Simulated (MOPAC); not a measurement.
# PM7 run of AsBr3 (arsenous tribromide)

Aim: the vertical ionisation energy of AsBr3 (arsenous tribromide) at PM7, from 2 runs. 

Program for the calculation: MOPAC 23.2.5.

2 further runs of the same task are left out: 2 set aside as unsound or not needed.

## 1. The structure to begin with

AsBr3: 4 atoms, total charge 0, spin state singlet. As SMILES, `Br[As](Br)Br`. The shape was relaxed beforehand at PM7.

Bond lengths: Br1–As2 2.311 Å, As2–Br3 2.311 Å, As2–Br4 2.311 Å. Angles: Br1–As2–Br3 101.0°, Br1–As2–Br4 101.0°, Br3–As2–Br4 101.0°.

## 2. The harmonic vibrations at PM7

File input.mop:

```
PM7 FORCE SINGLET THERMO(298,398,100) AUX(PRECISION=6) THREADS=1


Br     0.774544 +1     0.494628 +1     1.852556 +1
As    -0.736606 +1    -0.146539 +1     0.226333 +1
Br     0.396885 +1    -1.900859 +1    -0.762015 +1
Br    -0.427202 +1     1.519370 +1    -1.344756 +1
```

Run with:

```bash
$ mopac input.mop
```

input.out:

```text
MOPAC v23.2.5
PM7 CALCULATION RESULTS
[...]
           Empirical Formula: Br3 As  =     4 atoms
      MOLECULAR POINT GROUP   :   C3v
[...]
 DIPOLE           X         Y         Z       TOTAL
 POINT-CHG.     0.565    -0.685     0.871     1.244
 HYBRID        -0.064     0.078    -0.099     0.142
 SUM            0.500    -0.607     0.772     1.102
          GRADIENT NORM =   0.00557
[...]
          ZERO POINT ENERGY       1.618 KCAL/MOL
[...]
 FREQUENCY            90.52         As2 -- Br4         +41.3% ( 91.1%)      0.0%
[...]
 FREQUENCY           123.84         Br1 -- As2         +33.3% ( 90.1%)      0.0%
[...]
 FREQUENCY           273.15         As2 -- Br4         +47.7% ( 88.5%)     92.1%
[...]
 FREQUENCY           280.74         Br1 -- As2         +33.3% ( 64.4%)     65.4%
[...]
   TEMP. (K)   PARTITION FUNCTION   H.O.F.    ENTHALPY  HEAT CAPACITY ENTROPY
                                   KCAL/MOL   CAL/MOLE    CAL/K/MOL  CAL/K/MOL
 298.00  VIB.     0.4451D+02                  2226.1736    10.9950    15.0131
         ROT.     0.4630D+06                   888.2803     2.9808    28.9050
         INT.     0.2061D+08                  3114.4540    13.9758    43.9180
         TRA.     0.5396D+28                  1480.4672     4.9680    43.1325
         TOT.                      -38.924    4594.9211    18.9438    87.0506
 298.00  VIB.     0.4451D+02                  2226.1736    10.9950    15.0131
         ROT.     0.4630D+06                   888.2803     2.9808    28.9050
[...]
           FORCE CONSTANT IN CARTESIAN COORDINATES (Millidynes/A)
    ATOM   CHEMICAL       X               Y               Z
   NUMBER   SYMBOL  FORCE CONSTANT  FORCE CONSTANT  FORCE CONSTANT
      1      Br        1.926857        0.145533        0.138827
      2      As        1.783432        1.756758        1.705381
      3      Br        0.242774        1.829613        0.138830
      4      Br        0.242784        0.283531        1.684902
[...]
 * JOB ENDED NORMALLY *
[...]
```

Wall time 0.18 s (1 thread of Arm Neoverse N1, shared host).

## 3. The doublet cation: a single-point energy at PM7

File run.mop:

```
UHF CHARGE=1 DOUBLET DISP 1SCF PM7 AUX(PRECISION=6) THREADS=1
job AsBr3

Br     0.774544 +1     0.494628 +1     1.852556 +1
As    -0.736606 +1    -0.146539 +1     0.226333 +1
Br     0.396885 +1    -1.900859 +1    -0.762015 +1
Br    -0.427202 +1     1.519370 +1    -1.344756 +1
```

Run with:

```bash
$ mopac run.mop
```

run.out:

```text
MOPAC v23.2.5
PM7 CALCULATION RESULTS
[...]
           Empirical Formula: Br3 As  =     4 atoms
      MOLECULAR POINT GROUP   :   C3v
[...]
     SCF FIELD WAS ACHIEVED
[...]
                              SUM =        180.89927 KCAL/MOL = FINAL HEAT OF FORMATION
          TOTAL ENERGY            =       -788.07842 EV
          ELECTRONIC ENERGY       =      -1860.45095 EV
          CORE-CORE REPULSION     =       1072.37254 EV
          COSMO AREA              =        143.06 SQUARE ANGSTROMS
          COSMO VOLUME            =        139.52 CUBIC ANGSTROMS
          IONIZATION POTENTIAL    =         14.963121 EV
          ALPHA SOMO LUMO (EV)    =        -14.963 -7.544
          BETA  SOMO LUMO (EV)    =        -15.270 -9.304
          NO. OF ALPHA ELECTRONS  =         13
          NO. OF BETA  ELECTRONS  =         12
          MOLECULAR WEIGHT        =        314.6336         POINT GROUP:  C3v
[...]
                             CARTESIAN COORDINATES
   1   Br        0.774544000     0.494628000     1.852556000
   2   As       -0.736606000    -0.146539000     0.226333000
   3   Br        0.396885000    -1.900859000    -0.762015000
   4   Br       -0.427202000     1.519370000    -1.344756000
           Empirical Formula: Br3 As  =     4 atoms
      MOLECULAR POINT GROUP   :   C3v
[...]
              NET ATOMIC CHARGES AND DIPOLE CONTRIBUTIONS
  ATOM NO.   TYPE          CHARGE      No. of ELECS.   s-Pop       p-Pop       d-Pop
    1         Br           0.212198        6.7878     1.91721     4.86736     0.00323
    2         As           0.363418        4.6366     1.66362     2.54382     0.42914
    3         Br           0.212194        6.7878     1.91721     4.86737     0.00323
    4         Br           0.212190        6.7878     1.91721     4.86737     0.00323
 DIPOLE           X         Y         Z       TOTAL
 POINT-CHG.    -0.593    -0.111     0.187     0.631
 HYBRID        -0.405    -0.076     0.128     0.431
 SUM           -0.997    -0.187     0.315     1.062
[...]
                    (S**2)  =    0.778971
[...]
 * JOB ENDED NORMALLY *
[...]
```

Run time: 0.06 s. Hardware: 1 thread of Arm Neoverse N1, shared host.

## 4. Summary of results

Level: PM7.

| quantity | value |
| --- | --- |
| run 2, PM7: heat of formation | -38.9 kcal/mol |
| run 2, PM7: lowest harmonic wavenumber | 91 cm⁻¹ |
| run 2, PM7: highest harmonic wavenumber | 281 cm⁻¹ |
| run 2, PM7: zero-point energy | 6.8 kJ/mol |
| doublet cation: total energy | -28.96135 Eh |
| doublet cation: HOMO energy (over α and β) | -14.96 eV |
| doublet cation: LUMO energy (over α and β) | -9.30 eV |
| doublet cation: dispersion energy | -1.36 kJ/mol |
| doublet cation: heat of formation | 180.9 kcal/mol |
| doublet cation: ⟨S²⟩ | 0.779 |
| vertical ionisation energy (to the doublet cation) | 9.532 eV |

**Reading.** The vertical ionisation energy comes to 9.53 eV (220 kcal/mol). All 6 modes (run 2, PM7) are real, so the shape is a minimum at this level.
